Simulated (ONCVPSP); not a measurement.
# Pseudopotential generation for molybdenum: ONCV, PBE

Task: generate the file, and judge it by its errors in other configurations, its logarithmic derivatives, its ghosts and its cutoff.

Program: ONCVPSP 4.0.1.1 (patched build). Reference atom: PBE, scalar-relativistic, spherical and spin-unpolarised. All values are calculated.

## 1. Starting point

Typed settings, in words:

| Quantity | Value |
| --- | --- |
| element | molybdenum (Mo, Z = 42) |
| type | optimised norm-conserving Vanderbilt (ONCV) |
| frozen core | [Kr] |
| valence charge | 6 |
| reference configuration | 4d5 5s1 |
| partial waves | 5s: rc 3.00 bohr, ncon 4, nbas 7, qcut 2.3 1/bohr, 2 projectors, debl 2 Ha; p scattering state at 0.33 Ha: rc 2.70 bohr, ncon 3, nbas 8, qcut 3.7 1/bohr, 2 projectors, debl 2.8 Ha; 4d: rc 1.50 bohr, ncon 4, nbas 7, qcut 5.4 1/bohr, 2 projectors, debl 3.1 Ha |
| local potential | polynomial inside 0.95 bohr (lpopt 5, dvloc0 1 Ha) |
| core correction | not asked for |

The outer shells as boxes (Hund's rule for the drawing; the calculation is spin-unpolarised):

```
[Kr] core
4d [↑ ][↑ ][↑ ][↑ ][↑ ]
5s [↑ ]
```

An earlier all-electron run gives the scale for the radii.

All-electron outer shells of the reference configuration (PBE, scalar-relativistic, ld1.x):

```csv
shell,level (eV),outermost node (bohr),outermost maximum (bohr)
4p,-38.49,0.52,1.08
5s,-4.09,1.34,2.93
4d,-3.75,0.53,1.38
5p,-1.04,1.54,4.11
```

## 2. Generation

Mo.dat

```
# ATOM AND REFERENCE CONFIGURATION
# atsym  z   nc   nv     iexc    psfile
  Mo 42.00    8    2        4      upf
#
#   n    l    f
    1    0    2.00
    2    0    2.00
    2    1    6.00
    3    0    2.00
    3    1    6.00
    3    2   10.00
    4    0    2.00
    4    1    6.00
    4    2    5.00
    5    0    1.00
#
# PSEUDOPOTENTIAL AND OPTIMIZATION
# lmax
    2
#
#   l,   rc,      ep,       ncon, nbas, qcut
    0    3.00    0.00    4    7    2.30
    1    2.70    0.33    3    8    3.70
    2    1.50    0.00    4    7    5.40
#
# LOCAL POTENTIAL
# lloc, lpopt,  rc(5),   dvloc0
    4    5    0.95    1.00
#
# VANDERBILT-KLEINMAN-BYLANDER PROJECTORs
# l, nproj, debl
    0    2    2.00
    1    2    2.80
    2    2    3.10
#
# MODEL CORE CHARGE
# icmod, fcfact, rcfact
    0    0.00    0.00
#
# LOG DERIVATIVE ANALYSIS
# epsh1, epsh2, depsh
   -2.00    5.00    0.02
#
# OUTPUT GRID
# rlmax, drl
    6.00    0.01
#
# TEST CONFIGURATIONS
# ncnf
    4
# nvcnf
#   n    l    f
    2
    4    2    5.00
    5    0    0.00
#
    2
    4    2    4.00
    5    0    0.00
#
    2
    4    2    3.00
    5    0    0.00
#
    2
    4    2    2.00
    5    0    0.00
#
```

On the command line:

```sh
oncvpsp.x < Mo.dat > Mo.out
```

The output, Mo.out (without the consistency checks and plot data):

```text
ONCVPSP  (Optimized Norm-Conservinng Vanderbilt PSeudopotential)
scalar-relativistic version 4.0.1.1, modified

#   n    l    f        energy (Ha)
    1    0    2.00    -7.2847040E+02
    2    0    2.00    -1.0288456E+02
    2    1    6.00    -9.1975058E+01
    3    0    2.00    -1.7512271E+01
    3    1    6.00    -1.3936975E+01
    3    2   10.00    -8.1208295E+00
    4    0    2.00    -2.3647141E+00
    4    1    6.00    -1.4143201E+00
    4    2    5.00    -1.3792070E-01
    5    0    1.00    -1.5018184E-01

Reference configufation results
  iterations    29
  all-electron total energy (Ha)   -4.04861934D+03

Begin loop to  construct optimized pseudo wave functions
and semi-local pseudopoentials for all angular momenta

   Wellstate for l =  0  n =  7
     eigenvalue =   1.8498
     asymptotic potential =   2.3498
     half-point radius =  4.7615

Calculating optimized projector #   1

 for l=   0

    Fraction of norm inside rc  0.375355
    Optimizing pswf for qcut=   2.31 a_B^-1,  ecut=   2.66 Ha
    Residual kinetic energy error=  7.65D-04 Ha

    Energy error per electron        Cutoff
         Ha          eV             Ha
         0.01000     0.27211        1.44
         0.00100     0.02721        2.63
         0.00010     0.00272        9.33
         0.00001     0.00027       12.89

Calculating optimized projector #   2

 for l=   0

    Fraction of norm inside rc  0.219242
    Optimizing pswf for qcut=   2.31 a_B^-1,  ecut=   2.66 Ha
    Residual kinetic energy error=  1.95D-01 Ha

    Energy error per electron        Cutoff
         Ha          eV             Ha
         0.01000     0.27211        6.91
         0.00100     0.02721       15.82
         0.00010     0.00272       18.69
         0.00001     0.00027       20.77

   Wellstate for l =  1  n =  6
     eigenvalue =   0.3300
     asymptotic potential =   0.8300
     half-point radius =  8.2428

   Wellstate for l =  1  n =  8
     eigenvalue =   3.1300
     asymptotic potential =   3.6300
     half-point radius =  5.0306

Calculating optimized projector #   1

 for l=   1

    Fraction of norm inside rc  0.144551
    Optimizing pswf for qcut=   3.70 a_B^-1,  ecut=   6.83 Ha
    Residual kinetic energy error=  6.57D-06 Ha

    Energy error per electron        Cutoff
         Ha          eV             Ha
         0.01000     0.27211        1.21
         0.00100     0.02721        2.92
         0.00010     0.00272        3.87
         0.00001     0.00027        5.71

Calculating optimized projector #   2

 for l=   1

    Fraction of norm inside rc  0.135123
    Optimizing pswf for qcut=   3.70 a_B^-1,  ecut=   6.83 Ha
    Residual kinetic energy error=  1.10D-03 Ha

    Energy error per electron        Cutoff
         Ha          eV             Ha
         0.01000     0.27211        5.78
         0.00100     0.02721        7.84
         0.00010     0.00272       38.26
         0.00001     0.00027       72.53

   Wellstate for l =  2  n =  6
     eigenvalue =   2.9621
     asymptotic potential =   3.4621
     half-point radius =  3.2333

Calculating optimized projector #   1

 for l=   2

    Fraction of norm inside rc  0.364796
    Optimizing pswf for qcut=   5.39 a_B^-1,  ecut=  14.54 Ha
    Residual kinetic energy error=  7.94D-03 Ha

    Energy error per electron        Cutoff
         Ha          eV             Ha
         0.01000     0.27211       13.99
         0.00100     0.02721       33.58
         0.00010     0.00272       69.92
         0.00001     0.00027       81.18

Calculating optimized projector #   2

 for l=   2

    Fraction of norm inside rc  0.097326
    Optimizing pswf for qcut=   5.39 a_B^-1,  ecut=  14.54 Ha
    Residual kinetic energy error=  2.48D-02 Ha

    Energy error per electron        Cutoff
         Ha          eV             Ha
         0.01000     0.27211       16.66
         0.00100     0.02721       22.51
         0.00010     0.00272       42.90
         0.00001     0.00027       73.02

Construct Vanderbilt / Kleinmman-Bylander projectors

B matrix Hermiticity error, ll=   0
   1   2   -7.3629E-05

  Orthonormal projector coefficients  8.9751E+00  9.7156E-01

B matrix Hermiticity error, ll=   1
   1   2   -7.8880E-05

  Orthonormal projector coefficients  5.3735E+00  5.6237E-01

B matrix Hermiticity error, ll=   2
   1   2   -2.6233E-04

  Orthonormal projector coefficients  5.8534E+00  2.5661E+00

Pseudoatom total energy   -7.676695

Diagnostic tests using Vanderbilt-Kleinman-Bylander pseudopotentials
  1 or more projectors used as specified by nproj input data

   l    rcore       rmatch      e in        delta e   norm test  slope test

   0   3.0166200   3.1082112  -0.1501818  -0.0000003   1.0000098   1.0000202
   0   3.0166200   3.1082112   1.8498182   0.0000194   1.0002126   1.0002126

   1   2.7086754   2.7909166   0.3300000  -0.0000590   0.9999930   0.9999930
   1   2.7086754   2.7909166   3.1300000  -0.0003618   1.0002637   1.0002637

   2   1.5071443   1.5529045  -0.1379207   0.0000070   1.0000619   1.0000892
   2   1.5071443   1.5529045   2.9620793   0.0000286   1.0003143   1.0003143

 Testing for bound ghosts
   n   l    E NL Schr. Eq   E Basis Diag.   E Cutoff

       0                       -5.967062     20.52  WARNING - GHOST(-)
   1   0       -0.150182       -0.148607     20.52

       1                       -2.285111     41.03  WARNING - GHOST(-)
       1                       -0.016056     41.03  WARNING - GHOST(-)

   3   2       -0.137914       -0.118352    113.20

 Testing for highly-localized positive-energy ghosts
       l    <radius>/rc     E Basis Diag.   E Cutoff

       0        0.381180        2.304389     20.52  WARNING - GHOST(+)

Test configuration 0

   n   l     f        eae           eps        diff
   1   0  2.0000 -728.47039780
   2   0  2.0000 -102.88456092
   2   1  6.0000  -91.97505839
   3   0  2.0000  -17.51227143
   3   1  6.0000  -13.93697492
   3   2 10.0000   -8.12082945
   4   0  2.0000   -2.36471407
   4   1  6.0000   -1.41432009
   4   2  5.0000   -0.13792070   -0.13791370    7.00D-06
   5   0  1.0000   -0.15018184   -0.15018214   -2.94D-07

    Total energies and differences
      AE_ref= -4.04861934D+03  AE_tst= -4.04861934D+03  dif=  0.00D+00
      PS_ref= -7.67669457D+00  PS_tst= -7.67669457D+00  dif= -5.33D-15
      PSP excitation error=  5.33D-15

Test configuration 1

   n   l     f        eae           eps        diff
   1   0  2.0000 -728.71926635
   2   0  2.0000 -103.12951684
   2   1  6.0000  -92.22026278
   3   0  2.0000  -17.75824307
   3   1  6.0000  -14.18292710
   3   2 10.0000   -8.36647840
   4   0  2.0000   -2.61340332
   4   1  6.0000   -1.66434364
   4   2  5.0000   -0.38270971   -0.38035893    2.35D-03

    Total energies and differences
      AE_ref= -4.04861934D+03  AE_tst= -4.04836612D+03  dif=  2.53D-01
      PS_ref= -7.67669457D+00  PS_tst= -7.42405947D+00  dif=  2.53D-01
      PSP excitation error=  5.81D-04

Test configuration 2

   n   l     f        eae           eps        diff
   1   0  2.0000 -729.15509199
   2   0  2.0000 -103.56975447
   2   1  6.0000  -92.66017218
   3   0  2.0000  -18.19629598
   3   1  6.0000  -14.62097519
   3   2 10.0000   -8.80496008
   4   0  2.0000   -3.04115194
   4   1  6.0000   -2.08554804
   4   2  4.0000   -0.76537044   -0.76387440    1.50D-03

    Total energies and differences
      AE_ref= -4.04861934D+03  AE_tst= -4.04779792D+03  dif=  8.21D-01
      PS_ref= -7.67669457D+00  PS_tst= -6.85809076D+00  dif=  8.19D-01
      PSP excitation error=  2.81D-03

Test configuration 3

   n   l     f        eae           eps        diff
   1   0  2.0000 -729.67518224
   2   0  2.0000 -104.09668637
   2   1  6.0000  -93.18668284
   3   0  2.0000  -18.71737570
   3   1  6.0000  -15.14202315
   3   2 10.0000   -9.32684735
   4   0  2.0000   -3.53901479
   4   1  6.0000   -2.57322110
   4   2  3.0000   -1.20928239   -1.21149871   -2.22D-03

    Total energies and differences
      AE_ref= -4.04861934D+03  AE_tst= -4.04681509D+03  dif=  1.80D+00
      PS_ref= -7.67669457D+00  PS_tst= -5.87498944D+00  dif=  1.80D+00
      PSP excitation error=  2.54D-03

Test configuration 4

psatom: WARNING lschvkbb convergence error n,l,iter=   3   2   3
ea(ii),et,emin,emax -1.379137E-01 -1.517051E-01 -1.517051E-01 -1.517051E-01
run_config: WARNING for fully non-local PS atom, stg. 1
 WARNING no output for configuration 5
```

It took 5.2 s on 1 thread of Neoverse-N1, shared host.

All-electron and pseudo partial waves u(r) = r·R(r), from the program's wave files:

```
r (bohr)    5s AE   5s PS
   0.150  -0.0564  0.0047
   0.300   0.1621  0.0119
   0.450   0.0634  0.0234
   0.600  -0.1260  0.0403
   0.750  -0.2433  0.0630
   0.900  -0.2625  0.0913
   1.050  -0.2072  0.1247
   1.200  -0.1093  0.1631
   1.350   0.0054  0.2062
   1.500   0.1201  0.2536
   1.650   0.2255  0.3047
   1.800   0.3170  0.3577
   1.950   0.3934  0.4101
   2.100   0.4547  0.4592
   2.250   0.5023  0.5019
   2.400   0.5375  0.5363
   2.550   0.5620  0.5613
   2.700   0.5772  0.5770
   2.850   0.5847  0.5847
   3.000   0.5856  0.5856
   3.150   0.5811  0.5811
   3.300   0.5722  0.5722
   3.450   0.5596  0.5596
   3.600   0.5443  0.5443
   3.750   0.5268  0.5268
   3.900   0.5076  0.5076
```

## 3. The configuration tests of the same run

1 test gave no usable energy difference (4d2 5s0).

The tests as a table, with energies relative to 4d5 5s1.

```tsv
valence configuration	charge	ΔE all-electron (eV)	error AE − PS (meV)
4d5 5s0	+1	6.890	+16
4d4 5s0	+2	22.352	+76
4d3 5s0	+3	49.096	+69
```

## 4. Does it scatter like the atom?

Taken from the files of the generation run. The phase is arctan(r·R′/R) of the radial function R, unwrapped, with energies in Ha. A pole is an energy at which the radial function vanishes at the test radius. The pseudo phase is shifted by a multiple of π to meet the all-electron one at the reference energy. Levels narrower than the energy grid can be missing from the poles. The last column is the largest difference on the grid between −0.5 and +0.5 Ha.

| channel | radius (bohr) | reference (Ha) | poles AE | poles PS | window around the reference with phases within 0.05 rad (Ha) | largest difference near zero (rad) |
| --- | --- | --- | --- | --- | --- | --- |
| s | 3.05 | -0.15 | 0.65, 3.92 | 0.65, 2.31, 4.28 | below 2.1 | 0.003 |
| p | 2.74 | 0.33 | -1.38, 1.67 | 1.63, 4.82 | -0.9 to 3.4 | 0.032 |
| d | 1.53 | -0.14 | 2.17 | 2.17 | the whole range | 0.000 |

Phases (rad) along the scan:

```
E (Ha)    p AE    p PS    s AE    s PS
 -1.98   1.304  -1.794   1.353   1.349
 -1.62   1.179  -1.829   1.314   1.311
 -1.26  -1.759  -1.876   1.252   1.249
 -0.90  -1.905  -1.952   1.125   1.122
 -0.54  -2.066  -2.101   0.723   0.719
 -0.18  -2.467  -2.497  -0.750  -0.750
  0.18  -3.591  -3.595  -1.358  -1.359
  0.54  -4.297  -4.299  -1.535  -1.537
  0.90  -4.524  -4.529  -1.641  -1.644
  1.26  -4.633  -4.639  -1.757  -1.762
  1.62  -4.704  -4.711  -2.011  -2.015
  1.98  -4.764  -4.771  -3.361  -3.378
  2.34  -4.830  -4.836  -4.348  -5.287
  2.70  -4.927  -4.931  -4.537  -7.626
  3.06  -5.150  -5.151  -4.616  -7.727
  3.42  -6.180  -6.235  -4.664  -7.780
  3.78  -7.369  -7.438  -4.700  -7.816
  4.14  -7.617  -7.678  -4.731  -7.844
  4.50  -7.711  -7.783  -4.764  -7.870
  4.86  -7.764  -7.865  -4.806  -7.897
```

## 5. Plane-wave cutoff and ghosts

From the same output: the cutoffs (Ha) at which the residual kinetic energy of the hardest occupied pseudo-wave falls to 1 and 0.1 mHa per electron are 34 Ha and 70 Ha.

The program's own ghost test: GHOST(-) flagged for s at -162.4 eV, p at -62.2 eV (a further GHOST(-) flag falls on a real empty level of the atom); GHOST(+) flagged for s at 62.7 eV.

Cutoff (Ha) at which the first wave of each channel reaches a given error (Ha per electron):

```csv
error,s,p,d
1.0e-02,1.4,1.2,14.0
3.2e-03,2.1,2.3,17.2
1.0e-03,2.6,2.9,33.6
3.2e-04,4.5,3.4,61.6
1.0e-04,9.3,3.9,69.9
3.2e-05,11.5,4.3,75.8
1.0e-05,12.9,5.7,81.2
```

## 6. Results

```
                                                quantity                                   value
  cutoffs for 1 and 0.1 mHa per electron, occupied waves                         34 Ha and 70 Ha
                                            bound ghosts         s at -162.37 eV, p at -62.18 eV
                                          GHOST(+) flags                              s at 63 eV
                            largest test error (AE − PS)  +76 meV, for 4d4 5s0 (1 test unsolved)
largest phase difference near zero energy, channels read                               0.032 rad
```

**Reading.** It has a bound ghost (s, p), a state that the atom doesn't have, and that rules the file out. By total energies transferability is fair where solved: the largest error is 76 meV on 22.4 eV, for 4d4 5s0. Of the tests 1 gave no usable energy difference, which is a warning in itself. It counts as of middling hardness, with 34 Ha needed at the looser tolerance. At the looser tolerance the 4d wave is the slowest; 5s needs 3 Ha. Of the channels read, p scatters worst near zero energy, by up to 0.03 rad. The program also flags highly localised states, GHOST(+) (s).
